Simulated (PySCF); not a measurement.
# One shape, several levels: C2H10BPS (SMILES C[S+](C)[BH2-]P)

We compute a comparison of 6 runs (HF/3-21G, HF/def2-SVP, B3LYP/6-31G*, PBE0/def2-SVP, MP2/def2-SVP) of C2H10BPS. 

The results are computed with PySCF 2.14.0.

**1. Starting point**

The species is C2H10BPS (15 atoms), meant as a singlet with charge 0. As SMILES, `C[S+](C)[BH2-]P`. Geometry: relaxed at GFN2-xTB. This is one conformer, not always the lowest.

Bond lengths: C1–S2 1.818 Å, S2–C3 1.817 Å, S2–B4 1.990 Å, B4–P5 1.969 Å, C1–H6 1.086 Å, C1–H7 1.086 Å, C1–H8 1.088 Å, C3–H9 1.086 Å, C3–H10 1.085 Å, C3–H11 1.088 Å, B4–H12 1.185 Å, B4–H13 1.183 Å, P5–H14 1.385 Å, P5–H15 1.379 Å. Some angles: C1–S2–C3 98.5°, C1–S2–B4 102.4°, C3–S2–B4 101.8°, S2–B4–P5 108.0°, S2–C1–H6 107.3°, S2–C1–H7 109.0°, S2–C1–H8 109.1°, S2–C3–H9 109.0°, S2–C3–H10 107.2°, S2–C3–H11 109.0°.

**2. Energy and forces at HF/3-21G (run 1)**

File calc.py:

```python
from pyscf import gto, scf

molecule = gto.M(
    atom='''
C       -0.372710      -1.749470      -0.078680
S        0.470210      -0.488010      -1.080460
C        1.888800      -0.179700       0.011480
B       -0.647210       1.127140      -0.762010
P       -0.968580       1.270590       1.175690
H       -1.304230      -1.990260      -0.581390
H        0.256480      -2.632020      -0.018220
H       -0.575720      -1.342060       0.909150
H        2.435150      -1.107390       0.152430
H        2.519720       0.552640      -0.482260
H        1.527520       0.215620       0.958720
H        0.045940       2.008030      -1.147680
H       -1.617870       0.932120      -1.409090
H       -2.270500       0.798280       1.207220
H       -1.386990       2.584490       1.145070
''',
    max_memory=1860,
    verbose=3,
    basis='3-21g',
)

mf = scf.RHF(molecule)
mf.conv_tol = 1e-10
mf.kernel()
if not mf.converged:
    mf = mf.newton().run(mf.mo_coeff, mf.mo_occ)

e_tot = mf.e_tot
print('Final energy', e_tot)
grad = mf.nuc_grad_method().kernel()
mf.analyze()
```

Run with:

```
$ OMP_NUM_THREADS=1 python calc.py
```

What it wrote:

```text
converged SCF energy = -840.16902506705
[... 17 lines left out ...]
MO #8   energy= -6.64974119925102  occ= 2
[... 12 lines left out ...]
MO #21  energy= -0.618322514132484 occ= 2
[... 12 lines left out ...]
MO #34  energy= 0.250502242809315  occ= 0
[... 12 lines left out ...]
MO #47  energy= 0.692325285308844  occ= 0
[... 12 lines left out ...]
MO #60  energy= 1.17160516890811   occ= 0
[... 12 lines left out ...]
MO #73  energy= 2.05928713628939   occ= 0
[... 16 lines left out ...]
Dipole moment(X, Y, Z, Debye):  2.17107, -3.58649, -0.16435
```

Run time: 6 s. Hardware: 1 thread of Intel Xeon at 2.70GHz, shared host; peak memory 0.15 GiB.

**3. Energy and forces at HF/def2-SVP (run 2)**

File job.py:

```python
from pyscf import gto, scf

mol = gto.Mole()
mol.atom = '''
C       -0.372710      -1.749470      -0.078680
S        0.470210      -0.488010      -1.080460
C        1.888800      -0.179700       0.011480
B       -0.647210       1.127140      -0.762010
P       -0.968580       1.270590       1.175690
H       -1.304230      -1.990260      -0.581390
H        0.256480      -2.632020      -0.018220
H       -0.575720      -1.342060       0.909150
H        2.435150      -1.107390       0.152430
H        2.519720       0.552640      -0.482260
H        1.527520       0.215620       0.958720
H        0.045940       2.008030      -1.147680
H       -1.617870       0.932120      -1.409090
H       -2.270500       0.798280       1.207220
H       -1.386990       2.584490       1.145070
'''
mol.spin = 0
mol.verbose = 4
mol.max_memory = 1860
mol.basis = 'def2-svp'
mol.charge = 0
mol.build()

hf = scf.RHF(mol)
hf.conv_tol = 1e-10
hf.kernel()
if not hf.converged:
    hf = hf.newton().run(hf.mo_coeff, hf.mo_occ)

etot = hf.e_tot
print('Final energy', etot)
grad = hf.nuc_grad_method().kernel()
dip = hf.dip_moment()
pop, q = hf.mulliken_pop()
```

Run with:

```
$ OMP_NUM_THREADS=1 python job.py
```

What it wrote:

```text
PySCF version 2.14.0

[... 71 lines left out ...]
converged SCF energy = -844.172766628216
Final energy -844.1727666282156
[... 11 lines left out ...]
Dipole moment(X, Y, Z, Debye):  2.41134, -3.81473, -0.22298
[... 144 lines left out ...]
charge of   14H =     -0.04261
```

Run time: 24 s. Hardware: 1 thread of Intel Xeon at 2.70GHz, shared host; peak memory 0.37 GiB.

Runs 3 to 4 aren't shown in full; the table further down has their settings and results.

**4. Energy and gradient at PBE0/def2-SVP (run 5)**

File run.py:

```python
# C[S+](C)[BH2-]P
import pyscf.grad
from pyscf import gto, dft

molecule = gto.M(
    atom='''
C     -0.704320    -3.306019    -0.148684
S      0.888568    -0.922205    -2.041773
C      3.569315    -0.339584     0.021694
B     -1.223050     2.129986    -1.439990
P     -1.830351     2.401067     2.221732
H     -2.464638    -3.761046    -1.098668
H      0.484677    -4.973797    -0.034431
H     -1.087953    -2.536126     1.718045
H      4.601767    -2.092664     0.288051
H      4.761581     1.044338    -0.911339
H      2.886594     0.407463     1.811718
H      0.086814     3.794627    -2.168801
H     -3.057331     1.761452    -2.662794
H     -4.290623     1.508531     2.281315
H     -2.621031     4.883978     2.163869
''',
    unit='bohr',
    spin=0,
    basis='def2-svp',
    verbose=4,
    max_memory=1860,
    charge=0,
)

calc0 = dft.RKS(molecule, xc='pbe0')
calc0.grids.level = 5
calc0.conv_tol = 1e-10
calc0.kernel()
if not calc0.converged:
    calc0 = calc0.newton().run(calc0.mo_coeff, calc0.mo_occ)

etot = calc0.e_tot
print('Final energy', etot)
grad = calc0.Gradients().kernel()
dip = calc0.dip_moment()
pop, q = calc0.mulliken_pop()
```

Run with:

```
$ OMP_NUM_THREADS=1 python run.py
```

What it wrote:

```text
PySCF version 2.14.0

[... 82 lines left out ...]
converged SCF energy = -845.893147719
Final energy -845.8931477190001
[... 12 lines left out ...]
Dipole moment(X, Y, Z, Debye):  2.21349, -3.59739, -0.20850
[... 144 lines left out ...]
charge of   14H =      0.00462
```

Run time: 83 s. Hardware: 1 thread of Intel Xeon at 2.70GHz, shared host; peak memory 1.4 GiB.

**5. Energy and gradient at MP2/def2-SVP (run 6)**

File calc.py:

```python
from pyscf import gto, mp

molecule = gto.M(
    atom='''
C     -0.704320    -3.306019    -0.148684
S      0.888568    -0.922205    -2.041773
C      3.569315    -0.339584     0.021694
B     -1.223050     2.129986    -1.439990
P     -1.830351     2.401067     2.221732
H     -2.464638    -3.761046    -1.098668
H      0.484677    -4.973797    -0.034431
H     -1.087953    -2.536126     1.718045
H      4.601767    -2.092664     0.288051
H      4.761581     1.044338    -0.911339
H      2.886594     0.407463     1.811718
H      0.086814     3.794627    -2.168801
H     -3.057331     1.761452    -2.662794
H     -4.290623     1.508531     2.281315
H     -2.621031     4.883978     2.163869
''',
    unit='bohr',
    verbose=4,
    charge=0,
    max_memory=1860,
    basis='def2-svp',
)

hf = molecule.RHF()
hf.conv_tol = 1e-10
hf.kernel()
if not hf.converged:
    hf = hf.newton().run(hf.mo_coeff, hf.mo_occ)

pt = mp.MP2(hf, frozen=13).run()
e_final = pt.e_tot
print('E = %.10f Eh' % e_final)
grad = pt.nuc_grad_method().kernel()
hf.analyze()
```

Run with:

```
$ OMP_NUM_THREADS=1 python calc.py
```

What it wrote:

```text
PySCF version 2.14.0

[... 110 lines left out ...]
MO #13  energy= -5.32900549242     occ= 2
[... 22 lines left out ...]
MO #36  energy= 0.236296924153797  occ= 0
[... 22 lines left out ...]
MO #59  energy= 0.820724209752786  occ= 0
[... 22 lines left out ...]
MO #82  energy= 1.33649293386586   occ= 0
[... 22 lines left out ...]
MO #105 energy= 2.15688945629332   occ= 0
[... 22 lines left out ...]
MO #128 energy= 3.27735760961696   occ= 0
[... 146 lines left out ...]
Dipole moment(X, Y, Z, Debye):  2.41134, -3.81473, -0.22298
```

It took 53 s on 1 thread of Intel Xeon at 2.70GHz, shared host; peak memory 1.4 GiB.

**6. All runs side by side**

```tsv
run	level	integration grid	Cartesian functions	energy (Eh)	dipole moment (D) of the reference	HOMO energy (eV)	LUMO energy (eV)	wall time
1	HF/3-21G	–	no	-840.169025	4.20	-8.80	4.74	6 s
2	HF/def2-SVP	–	no	-844.172767	4.52	-8.71	4.19	24 s
3	B3LYP/6-31G* (spherical functions)	5	no	-846.605611	4.17	-5.86	0.28	68 s
4	B3LYP/6-31G* (Cartesian functions)	5	yes	-846.612677	4.17	-5.86	0.28	73 s
5	PBE0/def2-SVP	5	no	-845.893148	4.23	-6.19	0.54	83 s
6	MP2/def2-SVP	–	no	-844.836311	4.52	-8.71	4.19	53 s
```

**7. Results**

| quantity | value |
| --- | --- |
| run 6: total energy | -844.83631 Eh |
| run 6: dipole moment (Hartree–Fock density) | 4.52 D |
| run 6: HOMO energy (Hartree–Fock orbitals) | -8.71 eV |
| run 6: LUMO energy (Hartree–Fock orbitals) | 4.19 eV |
| run 6: HOMO–LUMO gap (Hartree–Fock orbitals) | 12.89 eV |
| run 6: correlation energy (13 core orbitals frozen) | -663.5 mEh |
| run 6: largest force on an atom | 0.902 eV/Å |

What this shows: Over runs 1, 2, 3, 4, 5 the dipole moment (its size) runs from 4.17 D (B3LYP/6-31G*) to 4.52 D (HF/def2-SVP). The two ends differ in method and basis. Over runs 1, 2, 3, 4, 5 the HOMO–LUMO gap runs from 6.14 eV (B3LYP/6-31G*) to 13.54 eV (HF/3-21G). Totals of different functionals can't be ranked against each other. All runs together took 5.1 min, the longest 83 s.
